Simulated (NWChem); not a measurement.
```csv
,SMILES,formula,geometry optimised at
A,CC(Cl)Cl,C2H4Cl2,PBE0/def2-SVP
B,FC(Br)(Br)Br,CBr3F,PBE0/def2-SVP
C,O=S(=O)=O,SO3,PBE0/def2-SVP
D,[SiH3]Cl,SiH3Cl,PBE0/def2-SVP
```

Q: Rank by dipole moment, lowest first, as NWChem gives it at PBE/def2-TZVPD.

A: C (0.00 D), B (0.31 D), D (1.22 D), A (2.02 D)
